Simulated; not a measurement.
**Y2Be2Pb: a trial structure relaxed**

The task: take a trial cell of Y2Be2Pb to zero force and stress.

Computed with an electronic-structure code (DFT PBE, scalar-relativistic, plane waves, PAW, unless a step's input says otherwise).

### Step 1. The starting structure

The structure is tetragonal, space group I4/mmm (No. 139). The conventional cell has a = 4.338 Å, b = 4.338 Å, c = 9.931 Å, α = 90.00°, β = 90.00°, γ = 90.00°. Y (site symmetry -4m2) is surrounded by 4 Be at 2.50 Å. Be (site symmetry 4mm) is surrounded by 1 Be at 2.48 Å and 4 Y at 2.50 Å. Around Pb (site symmetry 4/mmm) lie 8 Y at 3.30 Å and 10 Be at 3.31 to 3.72 Å.

As a file:

```
CELL_PARAMETERS angstrom
-2.16886 2.16886 4.96556
2.16886 -2.16886 4.96556
2.16886 2.16886 -4.96556
ATOMIC_POSITIONS crystal
Y 0.75000 0.25000 0.50000
Y 0.25000 0.75000 0.50000
Be 0.37500 0.37500 0.00000
Be 0.62500 0.62500 0.00000
Pb 0.00000 0.00000 0.00000
```

Recipe of the guess: species swapped into a database cell of YbSi2Ru2 (I4/mmm, No. 139), with Pb on the Yb sites, Be on the Si sites and Y on the Ru sites. Its size is a rough estimate.

### Step 2. The guess as it stands, on a coarse mesh

The input, input.yaml:

```yaml
crystal:
  lattice:
    - [-2.16886439, 2.16886439, 4.96556208]
    - [2.16886439, -2.16886439, 4.96556208]
    - [2.16886439, 2.16886439, -4.96556208]
  atoms:
    - { symbol: "Y", position: [0.75, 0.25, 0.5] }
    - { symbol: "Y", position: [0.25, 0.75, 0.5] }
    - { symbol: Be, position: [0.375, 0.375, 0.0] }
    - { symbol: Be, position: [0.625, 0.625, 0.0] }
    - { symbol: Pb, position: [0.0, 0.0, 0.0] }
basis:
  ecutwfc: 420
kpoints:
  mp_grid: { grid: [6, 6, 6] }
hamiltonian:
  xc: pbe
scf:
  occupations: { method: gaussian, width: 0.1 }
  lower_state_search: "off"
output:
  forces: true
  stress: true
  eigenvalues: true
```

Command:

```console
$ dft run input.yaml --threads 1 --pin off --max-ram 2560MiB --backend cpu --events-out ev --progress --plain --runs-dir out
```

Standard output (excerpt; [...] marks lines left out):

```text
Warning: RAYON_NUM_THREADS=1 ignored (pool sized by the plan → 1); use --threads N
[...]
Pseudopotentials: kind: paw
Pseudopotential: Y, paw, valence charge 11, recommended cutoff 420 eV (normal), Y.paw
Pseudopotential: Be, paw, valence charge 2, recommended cutoff 420 eV (normal), Be.paw
Pseudopotential: Pb, paw, valence charge 14, recommended cutoff 420 eV (normal), Pb.paw
Functional definition: PBE
[...]
Crystal: 5 atoms, lattice volume = 93.431 Å³
Basis set: ecut = 420 eV, 1817 PW (Γ), exchange–correlation on 80×80×80 points (8 copies of the dense FFT grid, shifted against one another)
Bands: 25, of which v1, the nominal top of the filled ones, is band 20 counted from 1 (19 counted from 0)
Symmetry: 16 space group operations
[...]
SCF converged after 6 iterations
Free energy (F): -19785.474616 eV
[...]
E sigma→0 (E₀):  -19785.465287 eV
Entropy (-TS):   -0.018659 eV (-3.732 meV/atom)
Fermi energy:    11.531368 eV
[...]
--- Forces (eV/Å), atoms counted from 1 ---
  atom   1  Y      0.00000000     0.00000000     0.00000000
  atom   2  Y     -0.00000000    -0.00000000     0.00000000
  atom   3  Be     0.00000000     0.00000000     3.65999853
  atom   4  Be     0.00000000     0.00000000    -3.65999853
  atom   5  Pb     0.00000000     0.00000000     0.00000000
[...]
--- Stress (GPa, compression-positive) ---
       21.850269      -0.000000       0.000000
       -0.000000      21.850269       0.000000
        0.000000       0.000000      13.338037
  P = ⅓ Tr σ = 19.0129 GPa (190.129 kbar)
--- Band table (eV; the first three rows and the last of 30) ---
[... band rows left out ...]
[...]
```

Wall time 2.1 s (1 thread of Intel Xeon 6975P-C (Granite Rapids), shared host); peak memory 0.49 GiB.

Read-out: pressure 19.0 GPa, largest force 3.66 eV/Å, gap on this mesh none (metal). A cheap, loose relaxation comes first.

(Part 1 of 3 ends here.)
